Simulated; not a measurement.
What does this script print? It uses an electronic-structure code, Python API.

The script, `energy.py`:
```python
"""Single point of CH3F2ISn in a Gaussian basis."""

import json
import warnings

import dft as az
from ase import Atoms


def main() -> None:
    warnings.simplefilter("ignore", az.DeckWarning)

    atoms = Atoms(["F", "Sn", "C", "F", "I", "H", "H", "H"], positions=[
        [-1.7688, 1.4803, -0.4679],
        [-0.3387, 0.8119, 0.5551],
        [0.3462, -0.9827, -0.3785],
        [-0.5699, -1.9005, -0.4217],
        [1.0519, -0.5577, -2.3586],
        [-0.874, 0.4762, 2.182],
        [0.9869, 1.9936, 0.6102],
        [1.2587, -1.3781, 0.2237],
    ])
    mol = az.Crystal.molecule_from_ase(atoms)

    job = (
        mol.calculation()
        .basis(gaussian="def2-SVP")  # atom-centred Gaussian functions
        .functional("pbe0", dispersion="d4")  # level of theory
    )
    out = job.run(threads=1)
    report = out.report

    print(f"E = {report['free_energy_ev']:.6f} eV = {report['free_energy_ev'] / 27.211386246:.7f} Ha")
    print("converged:", report["converged"], " doubts:", report["published_state_doubts"] or "none")
    with open("ch3f2isn.json", "w") as handle:
        json.dump({k: report[k] for k in ("free_energy_ev", "reference_energy_ev", "n_occupied", "n_virtual")}, handle, indent=1)


if __name__ == "__main__":
    main()
```

```console
$ python energy.py
E = -20440.136215 eV = -751.1611511 Ha
converged: True  doubts: none
```

It writes `ch3f2isn.json`:
```json
{
 "free_energy_ev": -20440.136215290553,
 "reference_energy_ev": -20439.949792137722,
 "n_occupied": [
  37,
  37
 ],
 "n_virtual": [
  72,
  72
 ]
}
```

Total energies depend on the basis set; only differences at equal settings carry meaning. The geometry is a force-field or estimated start, not a minimum of this method, and the basis set is short of its limit. def2 sets replace the cores of elements past krypton by effective core potentials. The whole script took 5.8 s on 1 thread of Intel(R) Xeon(R) Platinum 8375C CPU @ 2.90GHz (Ice Lake), with other jobs on the host, peak memory 0.35 GiB.

(Lines on the test bed's own set-up are left out of the output.)
